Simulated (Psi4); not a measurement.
# BaS (SMILES [S][Ba]) at CCSD/def2-TZVP (core potential)

Aim: the vertical singlet–triplet gap of BaS at CCSD/def2-TZVP (core potential), from 2 runs. 

Program for the calculation: Psi4 1.11.

**1. Starting point**

BaS has 2 atoms, charge 0, and is taken as a singlet. SMILES: `[S][Ba]`. Geometry: the measured bond length.

Bond lengths: S1–Ba2 2.507 Å.

**2. A single-point energy at CCSD/def2-TZVP (core potential)**

Input file job.inp:

```
memory 1600 MB

molecule molecule1 {
  0 1
  S      0.00000000     0.00000000     0.00000000
  Ba     0.00000000     0.00000000     4.73829928
  units au
  symmetry c1
}

set {
  basis           def2-TZVP
  reference       rhf
  puream          true
  e_convergence   1e-09
  d_convergence   1e-08
  scf_type        pk
  num_frozen_docc 5
}

result, w = energy("ccsd", return_wfn=True)
```

Command:

```console
$ psi4 job.inp job.out -n 1
```

job.out:

```text
[...]
    !!!  WARNING: ECP capability is in beta. Please check occupations closely.  !!!
[...]
  Running in c1 symmetry.
[...]
  Nuclear repulsion =   33.767390058147619
[...]
  Multiplicity = 1
[...]
  Nalpha       = 13
  Nbeta        = 13
[...]
    Number of basis functions: 77
[...]
   @RHF iter   1:  -422.47045489283857   -1.73190e-01   6.96665e-03 DIIS/ADIIS
[...]
   @RHF iter  13:  -422.68117407731080   -1.60298e-11   7.41128e-09 DIIS
[...]
    Orbital Energies [Eh]
    ---------------------
    Doubly Occupied:
       1A    -91.788474     2A     -8.794111     3A     -6.474791
       4A     -6.474363     5A     -6.474363     6A     -1.566476
       7A     -0.898747     8A     -0.861206     9A     -0.861206
      10A     -0.693815    11A     -0.245606    12A     -0.245459
      13A     -0.245459
[...]
  @RHF Final Energy:  -422.68117407731080
   => Energetics <=
    Nuclear Repulsion Energy =             33.7673900581476190
    One-Electron Energy =                -661.6489793995098125
    Two-Electron Energy =                 205.2004152640514008
    Total Energy =                       -422.6811740773107999
[...]
 Multipole Moments:
 ------------------------------------------------------------------------------------
     Multipole            Electronic (a.u.)      Nuclear  (a.u.)        Total (a.u.)
 ------------------------------------------------------------------------------------
 L = 1.  Multiply by 2.5417464519 to convert [e a0] to [Debye]
 Dipole X            :          0.0000000            0.0000000            0.0000000
 Dipole Y            :         -0.0000000            0.0000000           -0.0000000
 Dipole Z            :         57.6704638          -52.6265013            5.0439625
 Magnitude           :                                                    5.0439625
[...]
      * MP2 total energy                      = -423.023432084300168
[...]
      * CCSD total energy                     = -423.045270974211064
[...]
```

Run time: 9.9 s. Hardware: 1 thread of AMD EPYC 9R45 (Zen 5), shared host; peak memory 0.48 GiB.

**3. The triplet**

Input file input.inp:

```
memory 1.6 GB

molecule {
  0 3
  S
  Ba 1 R2

  R2 = 2.5074
  units angstrom
  symmetry c1
  no_reorient
  no_com
}

set {
  reference uhf
  puream true
  e_convergence 1e-09
  d_convergence 1e-08
  scf_type pk
  num_frozen_docc 5
  maxiter 100
}

energy('ccsd/def2-TZVP')
```

Command:

```console
$ psi4 -i input.inp -o input.out -n 1
```

input.out:

```text
[...]
    !!!  WARNING: ECP capability is in beta. Please check occupations closely.  !!!
[...]
  Running in c1 symmetry.
[...]
  Nuclear repulsion =   33.767390008454967
[...]
  Multiplicity = 3
[...]
  Nalpha       = 14
  Nbeta        = 12
[...]
    Number of basis functions: 77
[...]
   @UHF iter   1:  -422.57886267329542   -2.81847e-01   4.44353e-03 DIIS/ADIIS
[...]
   @UHF iter  14:  -422.65789505421583   -2.95586e-12   6.53657e-09 DIIS
[...]
   @S^2 Observed:                2.013547697E+00
[...]
    Orbital Energies [Eh]
    ---------------------
    Alpha Occupied:
       1A    -91.918667     2A     -8.926136     3A     -6.622281
       4A     -6.602664     5A     -6.602664     6A     -1.620522
       7A     -0.997510     8A     -0.902503     9A     -0.902503
      10A     -0.826956    11A     -0.425475    12A     -0.366205
      13A     -0.366205    14A     -0.168019
    Alpha Virtual:
      15A      0.006354    16A      0.006354    17A      0.020357
      18A      0.049673    19A      0.049673    20A      0.070404
      21A      0.072561    22A      0.072561    23A      0.089394
      24A      0.109216    25A      0.109216    26A      0.147526
[...]
  @UHF Final Energy:  -422.65789505421583
   => Energetics <=
    Nuclear Repulsion Energy =             33.7673900084549672
    One-Electron Energy =                -659.2181242727972403
    Two-Electron Energy =                 202.7928392101264308
    Total Energy =                       -422.6578950542158282
  UHF NO Occupations:
  HONO-2 :   12  A 1.9946770
  HONO-1 :   13  A 1.0000000
[...]
 Multipole Moments:
 ------------------------------------------------------------------------------------
     Multipole            Electronic (a.u.)      Nuclear  (a.u.)        Total (a.u.)
 ------------------------------------------------------------------------------------
 L = 1.  Multiply by 2.5417464519 to convert [e a0] to [Debye]
 Dipole X            :         -0.0000085            0.0000000           -0.0000085
 Dipole Y            :         -0.0000076            0.0000000           -0.0000076
 Dipole Z            :         53.6718760          -52.6265014            1.0453747
 Magnitude           :                                                    1.0453747
[...]
      * MP2 total energy                      = -422.958666908073724
[...]
      * CCSD total energy                     = -422.991897925441833
[...]
```

Run time: 19 s. Hardware: 1 thread of AMD EPYC 9R45 (Zen 5), shared host; peak memory 0.5 GiB.

**4. Outcome**

Level: CCSD/def2-TZVP (core potential), 5 core orbitals frozen.

| quantity | value |
| --- | --- |
| singlet: total energy | -423.04527 Eh |
| singlet: HOMO energy (Hartree–Fock orbitals) | -6.68 eV |
| singlet: LUMO energy (Hartree–Fock orbitals) | -0.44 eV |
| singlet: HOMO–LUMO gap (Hartree–Fock orbitals) | 6.24 eV |
| singlet: correlation energy (5 core orbitals frozen) | -364.1 mEh |
| singlet: T1 diagnostic | 0.020 |
| triplet: total energy | -422.99190 Eh |
| triplet: HOMO energy (Hartree–Fock orbitals) (highest over α and β) | -4.57 eV |
| triplet: LUMO energy (Hartree–Fock orbitals) (lowest over α and β) | 0.01 eV |
| triplet: correlation energy (5 core orbitals frozen) | -334.0 mEh |
| triplet: ⟨S²⟩ of the reference determinant | 2.014 |
| triplet: T1 diagnostic | 0.027 |
| vertical energy of the triplet above the singlet | 1.452 eV |

At this shape the triplet lies 1.45 eV (33 kcal/mol) above the singlet.
